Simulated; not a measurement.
# ZrAu: one candidate of a structure search, part 2 of 2

The task: take a trial cell of ZrAu to zero force and stress.

DFT PBE, scalar-relativistic, plane waves, PAW. Earlier steps stand in the parts before.

## Step 4: Spin check on a coarse mesh

The input, input.yaml:

```yaml
crystal:
  lattice:
    - [2.9337169797, 0.0, 0.0]
    - [-1.4668584899, 2.540673432, 0.0]
    - [0.0, 0.0, 5.8162420305]
  atoms:
    - { symbol: Zr, position: [0.0, 0.0, 0.5], spin: 1.0 }
    - { symbol: Au, position: [0.0, 0.0, 0.0] }
basis:
  ecutwfc: 420
kpoints:
  mp_grid: { grid: [6, 6, 4] }
hamiltonian:
  xc: pbe
scf:
  occupations: { method: gaussian, width: 0.1 }
  lower_state_search: "off"
output:
  forces: true
  stress: true
  eigenvalues: true
  populations: true
magnetization:
  spin_polarized: true
```

Launch:

```bash
$ dft run input.yaml --threads 1 --pin off --max-ram 2048MiB --backend cpu --events-out ev --progress --plain --runs-dir out
```

Output, shortened:

```text
[...]
SCF converged after 14 iterations
Magnetization: -0.0000 μB (15.5000 up, 15.5000 down)
Absolute magnetization: 0.0000 μB (∫|ρ↑−ρ↓|, with the PAW one-centre terms)
Spin contamination: 0.0000 ħ² per cell (⟨S²⟩ above its minimum at these occupations)
Per-site moments (μB) at R_I (Å): [(-1.623777673184687e-5, 1.199599918790625), (-3.134411539338967e-6, 1.199599918790625)]
Free energy (F): -17332.474627 eV
[...]
E sigma→0 (E₀):  -17332.468150 eV
Entropy (-TS):   -0.012955 eV (-6.477 meV/atom)
Fermi energy:    15.339983 eV
[...]
--- Forces (eV/Å), atoms counted from 1 ---
  atom   1  Zr     0.00000000    -0.00000000     0.00000000
  atom   2  Au     0.00000000    -0.00000000     0.00000000
[...]
--- Stress (GPa, compression-positive) ---
        0.256360       0.000000       0.000000
        0.000000       0.256360       0.000000
        0.000000       0.000000       0.099848
  P = ⅓ Tr σ = 0.2042 GPa (2.042 kbar)
--- Band table (eV; the first three rows and the last of 42) ---
  k-point 0 ↑: bands = ["-90.2470", "-41.7829", "-41.5676", "-41.5676", "-33.4666", "-11.6280", "-10.6356", "-10.6356", "7.5784", "9.6636", "11.0464", "11.0464", "12.1523", "12.2136", "12.2136", "14.4403", "16.6844", "16.6844", "19.9624", "19.9624"]
[...]
--- Löwdin populations: 2 sites ---
  site symbol       q [e]    m [muB]
     0     Zr     12.0046    -0.0000
     1     Au     18.7274    -0.0000
  spilling = 0.008646 (of n_electrons = 31.000000)
```

Run time: 3.3 s. Hardware: 1 thread of Arm Neoverse V2, shared host; peak memory 0.31 GiB.

Site by site:

```
atom  Löwdin electrons
 Zr1             12.00
 Au2             18.73
```

The Löwdin counts miss 0.27 of the 31 electrons, which the atomic orbitals do not span, so they are no charges.

The same cell is solved with trial moments on Zr. The largest site moment that stays is 0.00 μB and the cell's total 0.00 μB. The workflow keeps spin only above 0.25 μB on a site, so the next run goes without spin.

## Step 5: Full relaxation

The end of the coarse run is made exact in the group found at a tolerance of 0.06 Å and reduced to its primitive cell.

The input, input.yaml:

```yaml
crystal:
  lattice:
    - [2.9337169797, 0.0, 0.0]
    - [-1.4668584899, 2.540673432, 0.0]
    - [0.0, 0.0, 5.8162420305]
  atoms:
    - { symbol: Zr, position: [0.0, 0.0, 0.5] }
    - { symbol: Au, position: [0.0, 0.0, 0.0] }
basis:
  ecutwfc: 420
kpoints:
  mp_grid: { grid: [24, 24, 10] }
hamiltonian:
  xc: pbe
scf:
  occupations: { method: gaussian, width: 0.1 }
output:
  forces: true
  stress: true
  eigenvalues: true
relax:
  adjacent_minimum: "off"
  f_tol: 0.01
  max_steps: 80
  cell: { stress_tol: 0.05 }
```

Launch:

```bash
$ dft run input.yaml --threads 1 --pin off --max-ram 2048MiB --backend cpu --events-out ev --progress --plain --runs-dir out
```

Output:

```text
Warning: RAYON_NUM_THREADS=1 ignored (pool sized by the plan → 1); use --threads N
Engine: dft, aarch64-unknown-linux-gnu
Pseudopotentials: kind: paw
Pseudopotential: Zr, paw, valence charge 12, recommended cutoff 420 eV (normal), Zr.paw
Pseudopotential: Au, paw, valence charge 19, recommended cutoff 420 eV (normal), Au.paw
Functional definition: PBE
  parameter kappa = 0.804
  parameter beta = 0.06672455060314922
  exchange = pbe_x(kappa = kappa, mu = beta*pi^2/3)
  correlation = pbe_c(beta = beta)
Crystal: 2 atoms, lattice volume = 43.352 Å³
Basis set: ecut = 420 eV, 835 PW (Γ), exchange–correlation on 40×40×80 points (8 copies of the dense FFT grid, shifted against one another)
Bands: 20, of which v1, the nominal top of the filled ones, is band 16 counted from 1 (15 counted from 0)
Symmetry: 24 space group operations
Space group: P6/mmm (ITA 191), of the structure as read, at distance tolerance 3.5e-5 Å
k-points: 366 of 5760
Non-local potential: Zr, projectors of the file, l = 0: 3, l = 1: 2, l = 2: 2, l = 3: 2
Non-local potential: Au, projectors of the file, l = 0: 3, l = 1: 2, l = 2: 2, l = 3: 1
PAW form: soft (Blöchl's): semilocal exchange-correlation on the pseudo side does not see the compensation charge
PAW one-centre angular grid: Zr, 590 points (default); XC on 64 Gauss nodes
PAW one-centre angular grid: Au, 590 points (default); XC on 64 Gauss nodes
Initial density: superposition of atomic densities (neutral atoms: chi_scale 0, normalization atom), corrected by the library's trained network
Initial wavefunctions: pseudopotential atomic-orbital guess
Functional: x = pbe(κ = 0.804, μ = 0.2195149727645171), c = pbe(β = 0.06672455060314922)
SCF iter   1: F=—  HF=-17332.454275 eV  |F-HF|=—  |Δ(HF+E_count)|=         —  Δρ=6.27e-3  dr2=2.47e-2  ethr=1.77e-3  ⟨swp⟩=4.1  Hψ=28438  notcnv=0
preconditioner: auto → Kerker (q_TF=auto, 2.580 Å⁻¹)  [metal: Δε(μ)=0.002 eV  Ē_g=6.170 eV  σ=0.100 eV  W_gap=0.01  n_scr=10 (ndim 8)  ℏωp=21.8 eV  f_vac=0.000  D(μ)=3.28/eV (n_scr^D=36)]
SCF iter   2: F=—  HF=-17332.452000 eV  |F-HF|=—  |Δ(HF+E_count)|=   2.27e-3  Δρ=3.31e-3  dr2=6.13e-3  ethr=7.98e-5  ⟨swp⟩=1.0  Hψ=10248  notcnv=0
SCF iter   3: F=—  HF=-17332.450935 eV  |F-HF|=—  |Δ(HF+E_count)|=   1.07e-3  Δρ=7.96e-4  dr2=4.01e-4  ethr=1.98e-5  ⟨swp⟩=1.9  Hψ=7673  notcnv=0
SCF iter   4: F=—  HF=-17332.450881 eV  |F-HF|=—  |Δ(HF+E_count)|=   5.35e-5  Δρ=2.54e-4  dr2=2.50e-5  ethr=1.29e-6  ⟨swp⟩=1.9  Hψ=8028  notcnv=0
SCF iter   5: F=—  HF=-17332.450880 eV  |F-HF|=—  |Δ(HF+E_count)|=   1.83e-6  Δρ=4.96e-5  dr2=7.98e-7  ethr=8.05e-8  ⟨swp⟩=2.3  Hψ=12284  notcnv=0
SCF iter   6: F=-17332.450880 eV  HF=-17332.450880 eV  |F-HF|=3.40e-8  |Δ(HF+E_count)|=   3.27e-7  Δρ=1.10e-5  dr2=7.11e-8  ethr=3.23e-10  ⟨swp⟩=5.7  Hψ=30813  notcnv=0
SCF 1 converged in 6 iterations: F = -17332.450880 eV  dr2 = 7.11e-8
relax step   1: F+E_penalty+E_count = -17332.45087989 eV  Δ(F+E_penalty+E_count) = +0.000e0 eV  max|allowed force component| = 3.287e-32 eV/Å  Δτ_max = 0.0000 Å  P = -0.215 GPa  Ω = 43.352 Å³  (6 SCF iters, dr2 threshold 1.00e-7 eV, accepted)
Crystal: 2 atoms, lattice volume = 43.148 Å³
Initial density: handed on by an earlier stage of this run
Initial wavefunctions: those handed on with the density
iter 1 solved again at ethr=2.04e-5 eV; its pass at ethr=3.10e-3 eV (dr2=6.32e-3 eV) is discarded
SCF iter   1: F=—  HF=-17332.452038 eV  |F-HF|=—  |Δ(HF+E_count)|=         —  Δρ=1.64e-3  dr2=6.30e-3  ethr=2.04e-5  ⟨swp⟩=2.0  Hψ=34250  notcnv=0
preconditioner: auto → Kerker (q_TF=auto, 2.582 Å⁻¹)  [metal: Δε(μ)=0.006 eV  Ē_g=6.120 eV  σ=0.100 eV  W_gap=0.03  n_scr=10 (ndim 8)  ℏωp=21.9 eV  f_vac=0.000  D(μ)=3.24/eV (n_scr^D=36)]
SCF iter   2: F=—  HF=-17332.451345 eV  |F-HF|=—  |Δ(HF+E_count)|=   6.92e-4  Δρ=7.01e-4  dr2=1.21e-3  ethr=2.03e-5  ⟨swp⟩=1.0  Hψ=7322  notcnv=0
SCF iter   3: F=—  HF=-17332.451152 eV  |F-HF|=—  |Δ(HF+E_count)|=   1.93e-4  Δρ=2.45e-4  dr2=1.58e-4  ethr=3.90e-6  ⟨swp⟩=1.0  Hψ=7325  notcnv=0
SCF iter   4: F=—  HF=-17332.451117 eV  |F-HF|=—  |Δ(HF+E_count)|=   3.45e-5  Δρ=1.11e-4  dr2=5.94e-6  ethr=5.10e-7  ⟨swp⟩=1.3  Hψ=7503  notcnv=0
SCF iter   5: F=—  HF=-17332.451116 eV  |F-HF|=—  |Δ(HF+E_count)|=   1.62e-6  Δρ=4.61e-5  dr2=1.28e-6  ethr=1.92e-8  ⟨swp⟩=2.2  Hψ=12540  notcnv=0
SCF iter   6: F=-17332.451116 eV  HF=-17332.451116 eV  |F-HF|=4.55e-8  |Δ(HF+E_count)|=   1.60e-7  Δρ=1.09e-5  dr2=5.51e-8  ethr=6.45e-10  ⟨swp⟩=3.0  Hψ=29788  notcnv=0
SCF 2 converged in 6 iterations: F = -17332.451116 eV  dr2 = 5.51e-8
relax step   2: F+E_penalty+E_count = -17332.45111558 eV  Δ(F+E_penalty+E_count) = -2.357e-4 eV  max|allowed force component| = 1.762e-29 eV/Å  Δτ_max = 0.0000 Å  P = +0.205 GPa  Ω = 43.148 Å³  energy of the carried Pulay correction = +4.423e-5 eV  (6 SCF iters, dr2 threshold 2.00e-7 eV, accepted)
Crystal: 2 atoms, lattice volume = 43.315 Å³
iter 1 solved again at ethr=9.77e-6 eV; its pass at ethr=3.10e-3 eV (dr2=3.03e-3 eV) is discarded
SCF iter   1: F=—  HF=-17332.451508 eV  |F-HF|=—  |Δ(HF+E_count)|=         —  Δρ=1.25e-3  dr2=3.24e-3  ethr=9.77e-6  ⟨swp⟩=1.6  Hψ=30625  notcnv=0
preconditioner: auto → Kerker (q_TF=auto, 2.580 Å⁻¹)  [metal: Δε(μ)=0.002 eV  Ē_g=6.164 eV  σ=0.100 eV  W_gap=0.01  n_scr=10 (ndim 8)  ℏωp=21.9 eV  f_vac=0.000  D(μ)=3.28/eV (n_scr^D=36)]
SCF iter   2: F=—  HF=-17332.451145 eV  |F-HF|=—  |Δ(HF+E_count)|=   3.64e-4  Δρ=4.63e-4  dr2=5.58e-4  ethr=9.77e-6  ⟨swp⟩=1.0  Hψ=7322  notcnv=0
SCF iter   3: F=—  HF=-17332.451069 eV  |F-HF|=—  |Δ(HF+E_count)|=   7.58e-5  Δρ=1.95e-4  dr2=5.52e-5  ethr=1.80e-6  ⟨swp⟩=1.3  Hψ=7468  notcnv=0
SCF iter   4: F=—  HF=-17332.451053 eV  |F-HF|=—  |Δ(HF+E_count)|=   1.58e-5  Δρ=4.38e-5  dr2=1.57e-6  ethr=1.78e-7  ⟨swp⟩=2.1  Hψ=11537  notcnv=0
SCF iter   5: F=-17332.451053 eV  HF=-17332.451053 eV  |F-HF|=4.11e-8  |Δ(HF+E_count)|=   2.76e-7  Δρ=1.07e-5  dr2=8.19e-8  ethr=4.18e-10  ⟨swp⟩=5.6  Hψ=31662  notcnv=0
SCF 3 converged in 5 iterations: F = -17332.451053 eV  dr2 = 8.19e-8
relax step   3: F+E_penalty+E_count = -17332.45105256 eV  Δ(F+E_penalty+E_count) = +6.302e-5 eV  max|allowed force component| = 5.752e-32 eV/Å  Δτ_max = 0.0000 Å  P = -0.149 GPa  Ω = 43.315 Å³  energy of the carried Pulay correction = +5.917e-6 eV  (5 SCF iters, dr2 threshold 1.30e-7 eV, rejected (line search))
Crystal: 2 atoms, lattice volume = 43.245 Å³
iter 1 solved again at ethr=1.45e-6 eV; its pass at ethr=3.10e-3 eV (dr2=4.48e-4 eV) is discarded
SCF iter   1: F=—  HF=-17332.451226 eV  |F-HF|=—  |Δ(HF+E_count)|=         —  Δρ=5.54e-4  dr2=4.94e-4  ethr=1.45e-6  ⟨swp⟩=2.6  Hψ=35196  notcnv=0
preconditioner: auto → Kerker (q_TF=auto, 2.581 Å⁻¹)  [metal: Δε(μ)=0.003 eV  Ē_g=6.133 eV  σ=0.100 eV  W_gap=0.02  n_scr=10 (ndim 8)  ℏωp=21.9 eV  f_vac=0.000  D(μ)=3.26/eV (n_scr^D=36)]
SCF iter   2: F=—  HF=-17332.451173 eV  |F-HF|=—  |Δ(HF+E_count)|=   5.36e-5  Δρ=2.07e-4  dr2=6.69e-5  ethr=1.45e-6  ⟨swp⟩=1.1  Hψ=7368  notcnv=0
SCF iter   3: F=—  HF=-17332.451161 eV  |F-HF|=—  |Δ(HF+E_count)|=   1.22e-5  Δρ=8.37e-5  dr2=1.09e-5  ethr=2.16e-7  ⟨swp⟩=1.1  Hψ=7346  notcnv=0
SCF iter   4: F=—  HF=-17332.451160 eV  |F-HF|=—  |Δ(HF+E_count)|=   1.99e-7  Δρ=3.87e-5  dr2=6.76e-7  ethr=3.52e-8  ⟨swp⟩=1.7  Hψ=8299  notcnv=0
SCF iter   5: F=—  HF=-17332.451156 eV  |F-HF|=—  |Δ(HF+E_count)|=   4.15e-6  Δρ=1.39e-5  dr2=1.36e-7  ethr=2.18e-9  ⟨swp⟩=2.0  Hψ=12458  notcnv=0
SCF iter   6: F=—  HF=-17332.451156 eV  |F-HF|=—  |Δ(HF+E_count)|=   1.47e-8  Δρ=4.94e-6  dr2=1.37e-8  ethr=4.38e-10  ⟨swp⟩=1.0  Hψ=7343  notcnv=0
SCF iter   7: F=—  HF=-17332.451156 eV  |F-HF|=—  |Δ(HF+E_count)|=   2.51e-9  Δρ=5.77e-7  dr2=1.07e-10  ethr=4.42e-11  ⟨swp⟩=2.0  Hψ=9205  notcnv=0
SCF iter   8: F=-17332.451156 eV  HF=-17332.451156 eV  |F-HF|=0.00e0  |Δ(HF+E_count)|=  1.46e-11  Δρ=1.13e-7  dr2=6.55e-12  ethr=1.00e-12  ⟨swp⟩=5.7  Hψ=31936  notcnv=0
SCF 4 converged in 8 iterations: F = -17332.451156 eV  dr2 = 6.55e-12
relax step   4: F+E_penalty+E_count = -17332.45115622 eV  Δ(F+E_penalty+E_count) = -4.064e-5 eV  max|allowed force component| = 3.010e-28 eV/Å  Δτ_max = 0.0000 Å  P = -0.001 GPa  Ω = 43.245 Å³  energy of the carried Pulay correction = +2.232e-5 eV  (8 SCF iters, accepted)
Initial wavefunctions: pseudopotential atomic-orbital guess (no wavefunctions were taken with the density)
iter 1 solved again at ethr=5.90e-9 eV; its pass at ethr=3.10e-3 eV (dr2=1.83e-6 eV) is discarded
SCF iter   1: F=—  HF=-17332.451137 eV  |F-HF|=—  |Δ(HF+E_count)|=         —  Δρ=6.75e-6  dr2=3.06e-9  ethr=5.90e-9  ⟨swp⟩=4.0  Hψ=52353  notcnv=0
preconditioner: auto → Kerker (q_TF=auto, 2.581 Å⁻¹)  [metal: Δε(μ)=0.004 eV  Ē_g=6.144 eV  σ=0.100 eV  W_gap=0.02  n_scr=10 (ndim 8)  ℏωp=21.9 eV  f_vac=0.000  D(μ)=3.27/eV (n_scr^D=36)]
SCF iter   2: F=—  HF=-17332.451136 eV  |F-HF|=—  |Δ(HF+E_count)|=   1.36e-6  Δρ=3.36e-6  dr2=7.53e-10  ethr=9.89e-12  ⟨swp⟩=2.3  Hψ=13275  notcnv=0
SCF iter   3: F=—  HF=-17332.451136 eV  |F-HF|=—  |Δ(HF+E_count)|=   1.06e-9  Δρ=7.06e-7  dr2=4.84e-11  ethr=2.43e-12  ⟨swp⟩=2.7  Hψ=13285  notcnv=0
SCF iter   4: F=-17332.451136 eV  HF=-17332.451136 eV  |F-HF|=1.09e-11  |Δ(HF+E_count)|=  5.09e-11  Δρ=1.38e-7  dr2=2.76e-12  ethr=1.00e-12  ⟨swp⟩=5.4  Hψ=29471  notcnv=0
SCF 5 converged in 4 iterations: F = -17332.451136 eV  dr2 = 2.76e-12
relax step   5: F+E_penalty+E_count = -17332.45113577 eV  Δ(F+E_penalty+E_count) = +2.045e-5 eV  max|allowed force component| = 3.114e-28 eV/Å  Δτ_max = 0.0000 Å  P = -0.002 GPa  Ω = 43.245 Å³  stress off target by 2.66e-3 GPa  SCF on the basis re-selected at this cell (its energy is not comparable with the rows above)  (4 SCF iters)
basis re-selected at this cell: Δ(F+E_penalty+E_count) = +2.045e-5 eV, ΔP = -0.000 GPa vs the last step (what re-selecting the basis moved, of the pressure what is left beyond the Pulay correction that the steps carried, after the strain that the cell walked since its last selection, with what the two solves' SCF thresholds leave and, on support functions, any second-order correction that the steps lacked; it is no measure of the basis error at this ecutwfc). This SCF's stress stands 2.66e-3 GPa from its target on what of the cell is left free (relax.cell.stress_tol is 5.00e-2 GPa) and its largest allowed force component is 3.11e-28 eV/Å (relax.f_tol is 1.00e-2 eV/Å): within both
SCF converged after 4 iterations
Free energy (F): -17332.451136 eV
Harris-Foulkes:  -17332.451136 eV  (|F-HF|=1.09e-11)
Internal energy: -17332.434778 eV  (E = F + TS)
E sigma→0 (E₀):  -17332.442957 eV
Entropy (-TS):   -0.016357 eV (-8.179 meV/atom)
Fermi energy:    15.390369 eV
--- Per-component energies (eV) ---
  E_band       = -387.258220
  E_kinetic    = 937.896751
  E_local      = -3011.568053  (includes V_loc(G=0)·N_el)
  E_nonlocal   = 155.402585
  E_hartree    = 1219.374043
  E_xc         = -389.092752
  E_vxc        = -465.406647  (∫ρ·V_xc dr)
  E_paw        = -12660.948148  (= ΣΔE_a)
  E_vpaw       = -442.332337  (= ΣTr[D̂ρ^β])
  E_aug_tail   = 0.001443  (compensation charges beyond the density's cutoff)
  E_ewald      = -3583.500646
  E_smearing   = -0.016357  (= −TS)
  E_closure    = 0.000000  (closes the sum)
  Σ components = -17332.451136   (vs F -17332.451136, Δ=0.00e0)
--- Forces (eV/Å), atoms counted from 1 ---
  atom   1  Zr     0.00000000     0.00000000     0.00000000
  atom   2  Au    -0.00000000     0.00000000     0.00000000
  max |Σ_I F_I| component: 3.69e-28 eV/Å
--- Stress (GPa, compression-positive) ---
       -0.000987      -0.000000       0.000000
       -0.000000      -0.000987      -0.000000
        0.000000      -0.000000      -0.002658
  P = ⅓ Tr σ = -0.0015 GPa (-0.015 kbar)
--- Band table (eV; the first three rows and the last of 366) ---
  k-point 0: bands = ["-90.1910", "-41.7082", "-41.5187", "-41.5187", "-33.4340", "-11.5675", "-10.6028", "-10.6028", "7.6068", "9.7285", "11.0827", "11.0827", "12.1477", "12.2954", "12.2954", "14.4835", "16.6818", "16.6818", "20.0299", "20.0299"]
  k-point 1: bands = ["-90.1910", "-41.7082", "-41.5187", "-41.5187", "-33.4339", "-11.5688", "-10.6028", "-10.6028", "7.6387", "9.7665", "11.0829", "11.0829", "12.0837", "12.2990", "12.2990", "14.4050", "16.6807", "16.6807", "20.0110", "20.0110"]
  k-point 2: bands = ["-90.1910", "-41.7083", "-41.5187", "-41.5187", "-33.4337", "-11.5723", "-10.6028", "-10.6028", "7.7229", "9.8839", "11.0835", "11.0835", "11.8951", "12.3085", "12.3085", "14.2087", "16.6778", "16.6778", "19.9620", "19.9620"]
  k-point 365: bands = ["-90.1839", "-41.6906", "-41.6170", "-41.6170", "-33.1352", "-11.7323", "-11.7323", "-11.2779", "10.8359", "10.8359", "11.0119", "11.0119", "11.4933", "15.2699", "15.2699", "15.8799", "15.8799", "16.8194", "17.8295", "21.7908"]
--- Relaxed structure (4 steps of the walk, 3 accepted, 1 SCFs on fresh bases) ---
  F+E_penalty+E_count = -17332.45113577 eV   max|allowed force component| = 3.114e-28 eV/Å   (the final SCF, on the basis selected at the relaxed cell)
  cell:  # Å, volume = 43.2452 Å³
    - [2.927268949392467, 2.880413838274034e-11, 0.0]
    - [-1.4636344747211785, 2.535089273868859, 0.0]
    - [0.0, 0.0, 5.827493624431463]
  atoms:
    - { symbol: Zr, position: [9.870301512289456e-38, 1.9740603024366853e-37, 0.5000000000000001] }
    - { symbol: Au, position: [-9.870301512289456e-38, -1.9740603024366853e-37, 0.0] }
```

Run time: 63 s. Hardware: 1 thread of Arm Neoverse V2, shared host; peak memory 0.55 GiB.

The steps of the relaxation:

```
step  E - E(step 1) (eV/cell)  largest force component (eV/Å)  pressure (GPa)  volume (Å³)
   1                   0.0000                          0.0000           -0.21        43.35
   2                  -0.0002                          0.0000            0.21        43.15
   3                  -0.0002                          0.0000           -0.15        43.31
   4                  -0.0003                          0.0000            0.00        43.25
   5                  -0.0003                          0.0000            0.00        43.25
```

Step 1 is the start. Step 5 repeats the geometry before it on a plane-wave basis chosen anew for that cell, so its energy need not be comparable with the rows above. Step 3 was tried and not accepted.

|  | before | after | change |
| --- | --- | --- | --- |
| a (Å) | 2.934 | 2.927 | -0.2 % |
| b (Å) | 2.934 | 2.927 | -0.2 % |
| c (Å) | 5.816 | 5.827 | +0.2 % |
| volume (Å³/atom) | 21.68 | 21.62 | -0.2 % |
| shortest distance (Å) | 2.908 | 2.914 | +0.2 % |
| space group (0.01 Å) | P6/mmm | P6/mmm | same |

Forces and stress were held to the start's 24 operations: a distortion of lower symmetry was not tested.

## Step 6: What came out

What follows sums up all 2 parts. Changes of volume or cell count from the first structure of part 1.

| quantity | value |
| --- | --- |
| symmetry at the end (tolerance 0.05 Å) | space group P6/mmm (No. 191) |
| conventional cell | a = 2.927 Å, b = 2.927 Å, c = 5.827 Å, α = 90.00°, β = 90.00°, γ = 120.00° |
| volume | 21.62 Å³/atom |
| energy over the elements | +0.36 eV/atom |
| gap on the mesh | none (metal) |

**Reading.** The space group P6/mmm (No. 191) is kept, and the volume per atom shrinks by 8.7 % from the first guess. The formation energy is positive, so the separate elements lie lower. No finished test with a distortion of lower symmetry is shown, so the end may be a saddle point. The runs treat Au without spin-orbit coupling. Other magnetic orders were not searched.
